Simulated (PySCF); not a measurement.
# C₅H₁₄BFO: magnetic properties

Wanted: magnetic properties for C₅H₁₄BFO (`CC(C)C[O+](C)[BH2-]F`).

Programs: PySCF 2.14.0, with routines of our own; each step states its level. All values are computed. Atoms count from 0.

## 1. The system as given

22 atoms, charge 0, multiplicity 1; geometry from: GFN2-xTB.

## 2. Magnetic properties: GIAO PBE0/pcSseg-1

Job settings and geometry (Å):

```
{"job": {"kind": "mag", "xc": "PBE0", "basis": "pcSseg-1", "isotopologues": 2}, "charge": 0, "multiplicity": 1}
C     -2.355040    -0.977427     0.209615
C     -1.046720    -0.621158    -0.491710
C     -1.290689     0.320854    -1.667625
C     -0.098260     0.039701     0.514160
O      1.178778     0.331388    -0.058763
C      2.048682    -0.781613    -0.101146
B      1.926912     1.672593     0.650501
F      0.951147     2.627651     0.557656
H     -2.182310    -1.681435     1.020809
H     -3.047954    -1.429530    -0.495325
H     -2.817817    -0.084211     0.622005
H     -0.593660    -1.546152    -0.866243
H     -0.347283     0.621157    -2.116477
H     -1.803793     1.217448    -1.328959
H     -1.900012    -0.163120    -2.426983
H     -0.513445     1.002760     0.815391
H      0.030255    -0.586220     1.406626
H      2.288412    -1.135640     0.906879
H      1.596035    -1.590089    -0.677602
H      2.964484    -0.454240    -0.588496
H      2.154721     1.356297     1.777472
H      2.847146     1.880371    -0.069277
```

Level: GIAO PBE0/pcSseg-1 magnetisability, rotational g tensor and spin-rotation constants, non-relativistic, gas phase.

Command:

```bash
$ OMP_NUM_THREADS=1 python excited_run.py task.json out
```

One launch serves the whole session: the jobs run in the order shown.

Standard output:

```text
coarse grid: 17368 points
cycle   1  E = -398.2643754089  dE =  6.408e-01  |g| = 6.255e-01  |ddm| = 3.767e+00
cycle   2  E = -398.2278643266  dE =  3.651e-02  |g| = 8.232e-01  |ddm| = 1.319e+00
cycle   3  E = -398.3414944511  dE = -1.136e-01  |g| = 7.296e-02  |ddm| = 7.788e-01
cycle   4  E = -398.3422859929  dE = -7.915e-04  |g| = 3.095e-02  |ddm| = 6.426e-02
cycle   5  E = -398.3424923325  dE = -2.063e-04  |g| = 5.403e-03  |ddm| = 2.612e-02
cycle   6  E = -398.3424988092  dE = -6.477e-06  |g| = 1.534e-03  |ddm| = 5.835e-03
final grid: 165272 points
cycle   7  E = -398.4059894243  dE = -6.352e-05  |g| = 1.393e-02  |ddm| = 3.407e-02
cycle   8  E = -398.4059568727  dE =  3.255e-05  |g| = 1.954e-02  |ddm| = 2.121e-02
cycle   9  E = -398.4060277493  dE = -7.088e-05  |g| = 1.930e-03  |ddm| = 1.228e-02
cycle  10  E = -398.4060285515  dE = -8.022e-07  |g| = 2.461e-04  |ddm| = 1.732e-03
cycle  11  E = -398.4060285632  dE = -1.165e-08  |g| = 9.907e-05  |ddm| = 3.012e-04
cycle  12  E = -398.4060285654  dE = -2.251e-09  |g| = 2.207e-05  |ddm| = 1.060e-04
cycle  13  E = -398.4060285655  dE = -9.925e-11  |g| = 4.914e-06  |ddm| = 1.767e-05
converged SCF energy = -398.4060285655

Magnetisability tensor (1e-30 J/T^2)
    -1417.76       35.11       30.56
       35.11    -1430.84       19.07
       30.56       19.07    -1406.90
isotropic -1418.50   principal values   -1460.67  -1434.03  -1360.80
isotropic susceptibility -85.424 1e-6 cm^3/mol

Inertial axes            a          b          c
rot. const./GHz      2.7304     1.2016     1.0303
chi total           -82.803    -87.860    -85.609
chi diamagnetic    -573.471  -1143.277  -1293.539
chi paramagnetic    490.668   1055.417   1207.930
quadrupole/D A       -8.346      6.394      1.952
g nuclear            0.6197     0.5895     0.5794
g electronic        -0.6294    -0.5958    -0.5847
g total             -0.0097    -0.0063    -0.0052

Spin-rotation constants (kHz, H = +C I.J)
atom  isotope        aa         bb         cc
  6    11B        0.616      0.281      0.214
  7    19F       -0.412      1.232      1.120
  8     1H       -0.299     -0.080     -0.032
  9     1H       -0.008     -0.139     -0.086
 10     1H       -0.305      0.004     -0.107
 11     1H       -0.270      0.014     -0.104
 12     1H       -0.086     -0.121     -0.060
 13     1H       -0.331      0.017     -0.105
 14     1H       -0.033     -0.138     -0.079
 15     1H       -0.256      0.058     -0.106
 16     1H       -0.310     -0.082      0.005
 17     1H       -0.285     -0.108      0.019
 18     1H        0.027     -0.104     -0.094
 19     1H       -0.041     -0.120     -0.049
 20     1H       -0.200     -0.098      0.025
 21     1H       -0.077     -0.092     -0.020
  0    13C*       0.390      0.182      0.139
  1    13C*       0.447      0.197      0.149
  3    13C*       0.580      0.324      0.231
  4    17O*      -0.181     -0.101     -0.100
  5    13C*       0.669      0.158      0.224
* in the singly substituted isotopologue

Isotopologues: g along a, b, c
2H    at 8,9,10,11,12,1    -0.0084    -0.0053    -0.0047
13C   at 0                 -0.0097    -0.0063    -0.0052
```

Run time: 68 s. Hardware: 1 thread of Arm Neoverse V1, shared host; peak memory 1 GiB.

In short:

| quantity | value |
| --- | --- |
| magnetisability | -1418·10⁻³⁰ J/T² |
| molar susceptibility | -85.4·10⁻⁶ cm³/mol |
| rotational g (a, b, c) | -0.0097, -0.0063, -0.0052 |

## 3. Magnetic properties: GIAO PBE/def2-SVP

The job, as its differences from that of step 2:

```diff
@@ -1,2 +1,2 @@
-{"job": {"kind": "mag", "xc": "PBE0", "basis": "pcSseg-1", "isotopologues": 2}, "charge": 0, "multiplicity": 1}
+{"job": {"kind": "mag", "xc": "PBE", "basis": "def2-SVP"}, "charge": 0, "multiplicity": 1}
 C     -2.355040    -0.977427     0.209615
```

Level: GIAO PBE/def2-SVP magnetisability, rotational g tensor and spin-rotation constants, non-relativistic, gas phase.

Standard output:

```text
coarse grid: 17368 points
cycle   1  E = -397.8841521839  dE =  4.083e-01  |g| = 7.330e-01  |ddm| = 4.495e+00
cycle   2  E = -397.6873871479  dE =  1.968e-01  |g| = 1.257e+00  |ddm| = 2.526e+00
cycle   3  E = -398.0063945086  dE = -3.190e-01  |g| = 1.528e-01  |ddm| = 1.744e+00
cycle   4  E = -398.0108479381  dE = -4.453e-03  |g| = 5.555e-02  |ddm| = 1.937e-01
cycle   5  E = -398.0115014466  dE = -6.535e-04  |g| = 1.172e-02  |ddm| = 6.207e-02
cycle   6  E = -398.0115310040  dE = -2.956e-05  |g| = 5.267e-03  |ddm| = 1.727e-02
cycle   7  E = -398.0115361754  dE = -5.171e-06  |g| = 1.475e-03  |ddm| = 5.187e-03
final grid: 165272 points
cycle   8  E = -398.0964198129  dE = -4.097e-05  |g| = 2.398e-02  |ddm| = 5.926e-02
cycle   9  E = -398.0961342555  dE =  2.856e-04  |g| = 4.526e-02  |ddm| = 5.481e-02
cycle  10  E = -398.0965362460  dE = -4.020e-04  |g| = 4.895e-03  |ddm| = 3.727e-02
cycle  11  E = -398.0965418673  dE = -5.621e-06  |g| = 5.119e-04  |ddm| = 5.655e-03
cycle  12  E = -398.0965419289  dE = -6.165e-08  |g| = 1.626e-04  |ddm| = 8.535e-04
cycle  13  E = -398.0965419344  dE = -5.466e-09  |g| = 4.777e-05  |ddm| = 2.213e-04
cycle  14  E = -398.0965419348  dE = -4.172e-10  |g| = 1.399e-05  |ddm| = 5.463e-05
converged SCF energy = -398.0965419348

Magnetisability tensor (1e-30 J/T^2)
    -1394.73       34.65       26.36
       34.65    -1413.68       18.45
       26.36       18.45    -1399.13
isotropic -1402.52   principal values   -1440.19  -1419.31  -1348.05
isotropic susceptibility -84.462 1e-6 cm^3/mol

Inertial axes            a          b          c
rot. const./GHz      2.7304     1.2016     1.0303
chi total           -81.683    -86.692    -85.009
chi diamagnetic    -572.657  -1142.785  -1292.976
chi paramagnetic    490.974   1056.092   1207.967
quadrupole/D A       -8.671      6.616      2.054
g nuclear            0.6197     0.5895     0.5794
g electronic        -0.6298    -0.5962    -0.5847
g total             -0.0101    -0.0067    -0.0053

Spin-rotation constants (kHz, H = +C I.J)
atom  isotope        aa         bb         cc
  6    11B        0.571      0.259      0.205
  7    19F       -0.312      1.353      1.133
  8     1H       -0.305     -0.081     -0.031
  9     1H       -0.002     -0.143     -0.088
 10     1H       -0.310      0.006     -0.109
 11     1H       -0.269      0.015     -0.104
 12     1H       -0.087     -0.124     -0.060
 13     1H       -0.337      0.019     -0.108
 14     1H       -0.032     -0.141     -0.080
 15     1H       -0.258      0.060     -0.107
 16     1H       -0.312     -0.083      0.006
 17     1H       -0.290     -0.108      0.019
 18     1H        0.027     -0.105     -0.096
 19     1H       -0.042     -0.121     -0.050
 20     1H       -0.200     -0.097      0.026
 21     1H       -0.074     -0.091     -0.020
  0    13C*       0.363      0.171      0.130
  1    13C*       0.418      0.185      0.137
  3    13C*       0.552      0.311      0.217
  4    17O*      -0.199     -0.107     -0.103
  5    13C*       0.628      0.145      0.210
* in the singly substituted isotopologue
```

Wall time 65 s (1 thread of Arm Neoverse V1, shared host); peak memory 0.64 GiB.

In short:

| quantity | value |
| --- | --- |
| magnetisability | -1403·10⁻³⁰ J/T² |
| molar susceptibility | -84.5·10⁻⁶ cm³/mol |
| rotational g (a, b, c) | -0.0101, -0.0067, -0.0053 |

## 4. Magnetic properties: GIAO PBE0/6-31G*

Job settings and geometry (Å):

```
{"job": {"kind": "mag", "xc": "PBE0", "basis": "6-31G*", "scf": {"max_cycle": 65}}, "charge": 0, "multiplicity": 1}
C     -2.590544    -1.075170     0.230577
C     -1.151392    -0.683274    -0.540881
C     -1.419758     0.352939    -1.834388
C     -0.108086     0.043671     0.565576
O      1.296656     0.364527    -0.064639
C      2.253550    -0.859774    -0.111261
B      2.119603     1.839852     0.715551
F      1.046262     2.890416     0.613422
H     -2.400541    -1.849579     1.122890
H     -3.352749    -1.572483    -0.544858
H     -3.099599    -0.092632     0.684206
H     -0.653026    -1.700767    -0.952867
H     -0.382011     0.683273    -2.328125
H     -1.984172     1.339193    -1.461855
H     -2.090013    -0.179432    -2.669681
H     -0.564790     1.103036     0.896930
H      0.033281    -0.644842     1.547289
H      2.517253    -1.249204     0.997567
H      1.755639    -1.749098    -0.745362
H      3.260932    -0.499664    -0.647346
H      2.370193     1.491927     1.955219
H      3.131861     2.068408    -0.076205
```

Level: GIAO PBE0/6-31G* magnetisability, rotational g tensor and spin-rotation constants, non-relativistic, gas phase.

Standard output:

```text
final grid: 165272 points
cycle   1  E = -398.2040160395  dE = -8.451e-01  |g| = 6.755e-01  |ddm| = 3.542e+00
cycle   2  E = -398.0720165035  dE =  1.320e-01  |g| = 1.113e+00  |ddm| = 1.369e+00
cycle   3  E = -398.2951214695  dE = -2.231e-01  |g| = 6.677e-02  |ddm| = 8.662e-01
cycle   4  E = -398.2956640181  dE = -5.425e-04  |g| = 4.734e-02  |ddm| = 8.278e-02
cycle   5  E = -398.2961664237  dE = -5.024e-04  |g| = 1.210e-02  |ddm| = 4.165e-02
cycle   6  E = -398.2961933221  dE = -2.690e-05  |g| = 3.959e-03  |ddm| = 1.114e-02
cycle   7  E = -398.2961966122  dE = -3.290e-06  |g| = 6.803e-04  |ddm| = 3.116e-03
cycle   8  E = -398.2961967308  dE = -1.186e-07  |g| = 1.590e-04  |ddm| = 8.068e-04
cycle   9  E = -398.2961967368  dE = -6.011e-09  |g| = 6.100e-05  |ddm| = 1.968e-04
cycle  10  E = -398.2961967378  dE = -9.676e-10  |g| = 1.461e-05  |ddm| = 6.198e-05
converged SCF energy = -398.2961967378

Magnetisability tensor (1e-30 J/T^2)
    -1459.36       16.57       35.33
       16.57    -1452.94       12.89
       35.33       12.89    -1427.54
isotropic -1446.62   principal values   -1484.03  -1458.27  -1397.54
isotropic susceptibility -87.117 1e-6 cm^3/mol

Inertial axes            a          b          c
rot. const./GHz      2.2565     0.9930     0.8515
chi total           -85.866    -88.547    -86.938
chi diamagnetic    -673.592  -1362.131  -1544.120
chi paramagnetic    587.726   1273.584   1457.181
quadrupole/D A       -9.148      7.116      2.032
g nuclear            0.6197     0.5895     0.5794
g electronic        -0.6230    -0.5941    -0.5829
g total             -0.0034    -0.0047    -0.0035

Spin-rotation constants (kHz, H = +C I.J)
atom  isotope        aa         bb         cc
  6    11B        0.509      0.242      0.173
  7    19F        0.306      0.992      1.337
  8     1H       -0.204     -0.052     -0.019
  9     1H        0.002     -0.093     -0.058
 10     1H       -0.204      0.008     -0.071
 11     1H       -0.179      0.019     -0.068
 12     1H       -0.051     -0.079     -0.038
 13     1H       -0.219      0.018     -0.069
 14     1H       -0.016     -0.092     -0.052
 15     1H       -0.174      0.047     -0.068
 16     1H       -0.209     -0.049      0.010
 17     1H       -0.189     -0.074      0.019
 18     1H        0.029     -0.071     -0.061
 19     1H       -0.022     -0.083     -0.029
 20     1H       -0.135     -0.063      0.020
 21     1H       -0.054     -0.061     -0.011
  0    13C*       0.367      0.172      0.133
  1    13C*       0.441      0.212      0.156
  3    13C*       0.529      0.300      0.217
  4    17O*      -0.311     -0.142     -0.134
  5    13C*       0.608      0.153      0.212
* in the singly substituted isotopologue
```

Run time: 44 s. Hardware: 1 thread of Arm Neoverse V1, shared host; peak memory 0.8 GiB.

All coordinates were scaled by 1.1, so these values belong to a distorted geometry and are kept out of the summary.

## 5. The levels compared

| level | ξ (10⁻³⁰ J/T²) | g(a) | g(b) | gap (eV) | functions | time |
| --- | --- | --- | --- | --- | --- | --- |
| GIAO PBE0/pcSseg-1 | -1418 | -0.0097 | -0.0063 | 8.53 | 206 | 68 s |
| GIAO PBE/def2-SVP | -1403 | -0.0101 | -0.0067 | 6.25 | 182 | 65 s |

## 6. What came out

| quantity | value |
| --- | --- |
| magnetisability (step 2, GIAO PBE0/pcSseg-1) | -1418·10⁻³⁰ J/T² |
| molar susceptibility (step 2, GIAO PBE0/pcSseg-1) | -85.4·10⁻⁶ cm³/mol |
| rotational g (a, b, c) (step 2, GIAO PBE0/pcSseg-1) | -0.0097, -0.0063, -0.0052 |
| magnetisability over the levels | -1418 to -1403·10⁻³⁰ J/T² |
| runs | 0 failed, 1 ended on unsound input |

What this shows: The magnetisability spreads by 1.1 % over 2 levels of like cost. Two levels can agree by chance, so this spread shows no convergence. Vibrational averaging and real surroundings are missing from these values.
